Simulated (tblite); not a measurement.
# C7H7NO: the cost of one run

The runs use tblite 0.8.0 and PySCF 2.14.0, with density-fitted response routines of our own; the level of theory stands in each step. All values are computed, except where a source is named. Atoms are numbered from 0 throughout.

### 1 The starting structure

16 atoms, charge 0, multiplicity 1; geometry from: force field or distance geometry start.

Bonds of the start (Å): C0–N1 1.30, N1–C2 1.37, C2–C3 1.49, C3–O4 1.24, C2–C5 1.36, C5–C6 1.41, C6–C7 1.20, C7–C8 1.46, C0–H9 1.09, C0–H10 1.11, C3–H11 1.11, C5–H12 1.08, C8–H13 1.10, C8–H14 1.09, C8–H15 1.09.

### 2 Optimising the geometry with GFN2-xTB

The job: settings as JSON, then the geometry in Å.

```
{"job": {"kind": "relax", "xc": "GFN2-xTB", "basis": "xTB"}, "charge": 0, "multiplicity": 1}
C      3.446400     0.723500    -0.025500
N      2.565900     0.252300    -0.862900
C      1.332700    -0.036400    -0.328200
C      1.174700    -0.899400     0.879800
O      2.124100    -1.295600     1.571800
C      0.223100     0.413600    -0.972300
C     -1.116200     0.190200    -0.574300
C     -2.251000     0.006900    -0.238700
C     -3.643300    -0.225400     0.152500
H      4.450600     0.951800    -0.378700
H      3.233800     0.943400     1.037500
H      0.143000    -1.189100     1.165400
H      0.364100     1.009500    -1.859300
H     -4.140500     0.724400     0.379800
H     -3.705900    -0.850900     1.041000
H     -4.209300    -0.709800    -0.640400
```

Run with:

```console
OMP_NUM_THREADS=1 python probes_run.py task.json out
```

The driver reads the jobs from task.json and runs them one after another.

Q: Estimate the wall time and peak memory of this first job on 1 thread of Intel Xeon at 2.50GHz, shared host.

About 1.1 s, with a peak of 0.18 GiB.
